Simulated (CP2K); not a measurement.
**C2H4AlFSi (SMILES [F][Al]1[CH]=[C]1[SiH3]) at GFN2-xTB**

What is the energy change on altering one bond length of C2H4AlFSi at GFN2-xTB? 

The results are computed with CP2K 2026.2.

2 further runs of the same task are left out: 2 set aside as unsound or not needed.

### 1 Starting point

C2H4AlFSi has 9 atoms, charge 0, and is taken as a singlet. As SMILES, `[F][Al]1[CH]=[C]1[SiH3]`. Geometry: a GFN2-xTB relaxation, a rough one for these elements and not checked as a minimum.

Bond lengths: F1–Al2 1.652 Å, Al2–C3 1.918 Å, Al2–C4 1.934 Å, C3–C4 1.403 Å, C4–Si5 1.891 Å, C3–H6 1.091 Å, Si5–H7 1.465 Å, Si5–H8 1.466 Å, Si5–H9 1.467 Å. Some angles: F1–Al2–C3 157.0°, F1–Al2–C4 160.2°, C3–Al2–C4 42.7°, Al2–C3–C4 69.2°, Al2–C4–C3 68.0°, Al2–C4–Si5 165.8°, C3–C4–Si5 126.1°, Al2–C3–H6 168.1°, C4–C3–H6 122.6°, C4–Si5–H7 108.3°.

### 2 Energy and gradient at GFN2-xTB

molecule.inp

```
&GLOBAL
   PROJECT_NAME molecule
   RUN_TYPE ENERGY_FORCE
   PRINT_LEVEL MEDIUM
&END GLOBAL

&FORCE_EVAL
   METHOD QS
   &DFT
      &QS
         METHOD XTB
         EPS_DEFAULT 1.0E-10
         &XTB
            GFN_TYPE TBLITE
            &TBLITE
               METHOD GFN2
            &END TBLITE
            CHECK_ATOMIC_CHARGES F
         &END XTB
      &END QS
      &POISSON
         PERIODIC NONE
         POISSON_SOLVER ANALYTIC
      &END POISSON
      &SCF
         SCF_GUESS ATOMIC
         EPS_SCF 1.0E-07
         MAX_SCF 150
         ADDED_MOS 8
         &DIAGONALIZATION
            ALGORITHM STANDARD
         &END DIAGONALIZATION
         &MIXING
            METHOD DIRECT_P_MIXING
            ALPHA 0.4
         &END MIXING
         &SMEAR ON
            METHOD FERMI_DIRAC
            ELECTRONIC_TEMPERATURE [K] 300
         &END SMEAR
      &END SCF
      &PRINT
         &MOMENTS
            PERIODIC F
            REFERENCE COM
            MAX_MOMENT 1
         &END MOMENTS
         &MO ON
            ENERGIES T
            OCCUPATION_NUMBERS T
            NDIGITS 6
            &EACH
               QS_SCF 0
            &END EACH
            ADD_LAST NUMERIC
         &END MO
         &HIRSHFELD OFF
         &END HIRSHFELD
      &END PRINT
   &END DFT
   &SUBSYS
      &CELL
         ABC 13.1 12.4 10.1
         PERIODIC NONE
      &END CELL
      &COORD
         F      2.745800    -2.688310    -0.370570
         Al     1.791430    -1.345470    -0.241750
         C      1.378490     0.525280    -0.150740
         C      0.213210    -0.247900    -0.032280
         Si    -1.545380     0.412090     0.188360
         H      1.367310     1.615880    -0.115520
         H     -2.327040    -0.593820     0.910900
         H     -2.120980     0.656740    -1.137510
         H     -1.502850     1.665500     0.949130
      &END COORD
      &TOPOLOGY
         &CENTER_COORDINATES
         &END CENTER_COORDINATES
      &END TOPOLOGY
   &END SUBSYS
   &PRINT
      &FORCES ON
      &END FORCES
   &END PRINT
&END FORCE_EVAL
```

Run with:

```bash
$ OMP_NUM_THREADS=1 cp2k.psmp -i molecule.inp -o molecule.out
```

Output:

```text
CP2K| version string:                                       CP2K version 2026.2
 CP2K| Input file name                                              molecule.inp

 GLOBAL| Basis set file name                                           BASIS_SET
 GLOBAL| Potential file name                                           POTENTIAL
 GLOBAL| Coordinate file name                                      __STD_INPUT__
 GLOBAL| Method name                                                        CP2K
 GLOBAL| Project name                                                   molecule
 GLOBAL| Run type                                                   ENERGY_FORCE
 GLOBAL| FFT library                                                       FFTW3
 GLOBAL| Diagonalization library                                       ScaLAPACK
 GLOBAL| Global print level                                               MEDIUM
 GLOBAL| Total number of message passing processes                             1
 GLOBAL| Number of threads for this process                                    1
 GLOBAL| CPU model name                                                  UNKNOWN

 CELL| Volume [angstrom^3]:                                          1640.644000
 CELL| Vector a [angstrom]:      13.100     0.000     0.000   |a| =    13.100000
 CELL| Vector b [angstrom]:       0.000    12.400     0.000   |b| =    12.400000
 CELL| Vector c [angstrom]:       0.000     0.000    10.100   |c| =    10.100000
 CELL| Angle (b,c), alpha [degree]:                                    90.000000
 CELL| Angle (a,c), beta  [degree]:                                    90.000000
 CELL| Angle (a,b), gamma [degree]:                                    90.000000
 CELL| Numerically orthorhombic:                                             YES
 CELL| Periodicity                                                          NONE

 GENERATE|  Preliminary Number of Bonds generated:                             0
 GENERATE|  Achieved consistency in connectivity generation.

                  #####   #####        #     #   #     #       #
                 #     # #     #      #    ##### #     #   # #####  ####
                 #     # #           #       #   ###   #       #   #    #
                 #     #  #####     #        #   #  #  #   #   #   ######
                 #   # #       #   #         #   #   # #   #   #   #
                 #    #  #     #  #          #   #  #  # # #   #    #   #
                  #### #  #####  #           #   ###   ##  #   #     ###

                                   GFN2-xTB
                                 Version 0.0

 xTB| Parameter file                                             xTB1_parameters
 xTB| Basis expansion STO-NG                                                   6
 xTB| Basis expansion STO-NG for Hydrogen                                      4
 xTB| Repulsive pair potential accuracy                               0.1000E-09
 xTB| Repulsive enhancement factor                                      0.000000
 xTB| Halogen interaction potential                                            T
 xTB| Halogen interaction potential cutoff radius                         20.000
 xTB| Nonbonded interactions                                                   F
 xTB| vdW potential type:                                              DFTD3(BJ)
 xTB| D3 Dispersion: Parameter                                         dftd3.dat
 xTB| Huckel constants ks kp kd                        1.850     2.250     2.000
 xTB| Huckel constants ksp k2sh                                  2.080     2.850
 xTB| Mataga-Nishimoto exponent                                            2.000
 xTB| Repulsion potential exponent                                         1.500
 xTB| Coordination number scaling kcn(s) kcn(p) kc     0.006    -0.003    -0.005
 xTB| Electronegativity scaling                                           -0.007
 xTB| Halogen potential scaling kxr kx2                          1.300     0.440
 xTB| SCC mixer:                                                       AUTO
 xTB| tblite accuracy:                                                 1.000E+00
 xTB| tblite SCC mixer damping:                                            0.400
 xTB| tblite SCC mixer iterations:                                           250
 xTB| tblite SCC mixer memory:                                               250
 xTB| tblite SCC mixer solver:                                         GVD
 xTB| tblite SCC mixer omega0:                                         1.000E-02
 xTB| tblite SCC mixer min weight:                                     1.000E+00
 xTB| tblite SCC mixer max weight:                                     1.000E+05
 xTB| tblite SCC mixer weight factor:                                  1.000E-02

 ATOMIC KIND INFORMATION

  1. Atomic kind: F                                     Number of atoms:       1

     Orbital Basis Set                                                 F _STO-4G

       Number of orbital shell sets:                                           2
       Number of orbital shells:                                               2
       Number of primitive Cartesian functions:                                8
       Number of Cartesian basis functions:                                    4
       Number of spherical basis functions:                                    4
       Norm type:                                                              3

     AE Potential information for                                       Fluorine
       Gaussian exponent of the core charge distribution:               3.858025
       Electronic configuration (s p d ...):                       2   5   0   0

[... 129 lines left out ...]
 SCF WAVEFUNCTION OPTIMIZATION

  Step     Update method      Time    Convergence         Total energy    Change
  ------------------------------------------------------------------------------
     1 TBLite/Diag 0.40E+00    0.0     1.87678516       -10.0397373597 -1.00E+01
     2 TBLite/Diag 0.40E+00    0.0     1.88205528       -10.6932833517 -6.54E-01
     3 TBLite/Diag 0.40E+00    0.0     1.30530248       -13.6895054195 -3.00E+00
     4 TBLite/Diag 0.40E+00    0.0     0.31807573       -13.7686953964 -7.92E-02
     5 TBLite/Diag 0.40E+00    0.0     0.21036057       -13.7582801376  1.04E-02
     6 TBLite/Diag 0.40E+00    0.0     0.09424334       -13.7837419169 -2.55E-02
     7 TBLite/Diag 0.40E+00    0.0     0.03776945       -13.7850567985 -1.31E-03
     8 TBLite/Diag 0.40E+00    0.0     0.04981620       -13.7888534465 -3.80E-03
     9 TBLite/Diag 0.40E+00    0.0     0.02637586       -13.7917711754 -2.92E-03
    10 TBLite/Diag 0.40E+00    0.0     0.02988387       -13.7912015600  5.70E-04
    11 TBLite/Diag 0.40E+00    0.0     0.02493760       -13.7921382948 -9.37E-04
    12 TBLite/Diag 0.40E+00    0.0     0.00345251       -13.7921775401 -3.92E-05
    13 TBLite/Diag 0.40E+00    0.0     0.00639590       -13.7921708623  6.68E-06
    14 TBLite/Diag 0.40E+00    0.0     0.00265879       -13.7922001576 -2.93E-05
    15 TBLite/Diag 0.40E+00    0.0     0.00279231       -13.7922082563 -8.10E-06
    16 TBLite/Diag 0.40E+00    0.0     0.00076356       -13.7922091917 -9.35E-07
    17 TBLite/Diag 0.40E+00    0.0     0.00024808       -13.7922094128 -2.21E-07
    18 TBLite/Diag 0.40E+00    0.0     0.00005447       -13.7922094214 -8.59E-09
    19 TBLite/Diag 0.40E+00    0.0     0.00000730       -13.7922094214 -2.41E-11
    20 TBLite/Diag 0.40E+00    0.0     0.00000594       -13.7922094217 -2.31E-10
    21 TBLite/Diag 0.40E+00    0.0     0.00000250       -13.7922094217 -1.80E-11
    22 TBLite/Diag 0.40E+00    0.0     0.00000031       -13.7922094217 -2.49E-14
    23 TBLite/Diag 0.40E+00    0.0     0.00000017       -13.7922094217 -4.44E-14
    24 TBLite/Diag 0.40E+00    0.0     0.00000005       -13.7922094217 -1.78E-14

  *** SCF run converged in    24 steps ***

  Core Hamiltonian energy:                                    -13.96751761745367
  Repulsive potential energy:                                   0.12946769604900
  Electrostatic energy:                                         0.05131904154942
  Self-consistent dispersion energy:                           -0.00548002282860
  Non-self consistent dispersion energy:                        0.00000148235062
  Correction for halogen bonding:                               0.00000000000000
  Electronic entropic energy:                                  -0.00000000135561
  Fermi energy:                                                -0.31561562681485

  Total energy:                                               -13.79220942168885
  Total energy (extrapolated to T->0):                        -13.79220942101104

 MULLIKEN POPULATION ANALYSIS

  # Atom   Element   Kind        Atomic population                    Net charge
       1     F          1                 7.179139                     -0.179139
       2     Al         2                 2.608448                      0.391552
       3     C          3                 4.138448                     -0.138448
[... 5 lines of this table left out ...]
       9     H          5                 1.106628                     -0.106628
 # Total charge                          26.000000                     -0.000000

 TB_DIPOLE| Dipole type                                             non-periodic
 TB_DIPOLE| Ref. Point [Bohr]      13.30693543      11.40400165       9.53866336
 TB_DIPOLE| Moment [a.u.]           0.01600002      -0.07730773      -0.01262375
 TB_DIPOLE| Moment [Debye]          0.04066798      -0.19649664      -0.03208636
 TB_DIPOLE| Derivative [a.u.]       0.00000000       0.00000000       0.00000000

 MO| EIGENVALUES AND OCCUPATION NUMBERS
 MO|
 MO|  Index      Eigenvalue [a.u.]        Eigenvalue [eV]             Occupation
 MO|      1              -0.836021             -22.749289               2.000000
 MO|      2              -0.705422             -19.195517               2.000000
 MO|      3              -0.582465             -15.849673               2.000000
[... 30 lines of this table left out ...]
 MO|     34               1.277727              34.768727               0.000000
 MO| Sum:                                                              26.000000
 MO| E(Fermi):           -0.315616 a.u.         -8.588338 eV

 ENERGY| Total FORCE_EVAL ( QS ) energy [hartree]            -13.792209421688847

 FORCES| Atomic forces [hartree/bohr]
 FORCES|   Atom     x               y               z               |f|
 FORCES|      1 -3.16593402E-05 -2.06822645E-06 -8.58182686E-05   9.14951726E-05
 FORCES|      2  1.96535489E-05  7.27765156E-05 -6.05066920E-05   9.66630383E-05
 FORCES|      3  2.58427206E-04  3.59876255E-04  7.34547077E-05   4.49100361E-04
[... 6 lines of this table left out ...]
 FORCES| Sum     3.69374128E-17  5.42101086E-19 -1.08257587E-16
 FORCES| Total atomic force                                       1.14386937E-16

 MEMORY| Estimated peak process memory [MiB]                                 140

 -------------------------------------------------------------------------------
 ----                             MULTIGRID INFO                            ----
 -------------------------------------------------------------------------------
 total grid count     :          1722              cutoff [a.u.]            1.00

 -------------------------------------------------------------------------------
 -                                                                             -
 -                                T I M I N G                                  -
 -                                                                             -
 -------------------------------------------------------------------------------
 SUBROUTINE                       CALLS  ASD         SELF TIME        TOTAL TIME
                                MAXIMUM       AVERAGE  MAXIMUM  AVERAGE  MAXIMUM
 CP2K                                 1  1.0    0.003    0.003    0.060    0.060
 qs_forces                            1  2.0    0.000    0.000    0.053    0.053
 qs_energies                          1  3.0    0.000    0.000    0.050    0.050
 scf_env_do_scf                       1  4.0    0.000    0.000    0.045    0.045
 scf_env_do_scf_inner_loop           24  5.0    0.005    0.005    0.045    0.045
 qs_scf_new_mos                      24  6.0    0.000    0.000    0.030    0.030
 cp_dbcsr_plus_fm_fm_t               26  7.9    0.000    0.000    0.017    0.017
 calculate_dm_sparse                 25  7.0    0.000    0.000    0.016    0.016
 dbcsr_multiply_generic              26  8.9    0.001    0.001    0.012    0.012
 rebuild_ks_matrix                   25  6.9    0.000    0.000    0.008    0.008
 build_tblite_ks_matrix              25  7.9    0.007    0.007    0.008    0.008
 qs_ks_update_qs_env                 24  6.0    0.000    0.000    0.007    0.007
 copy_dbcsr_to_fm                    49  7.4    0.000    0.000    0.006    0.006
 make_m2s                            52  9.9    0.000    0.000    0.006    0.006
 eigensolver                         25  7.0    0.001    0.001    0.006    0.006
 -------------------------------------------------------------------------------

 -------------------------------------------------------------------------------
```

It took 0.31 s on 1 thread of Arm Neoverse V1, shared host.

[end of part 1 of 2]
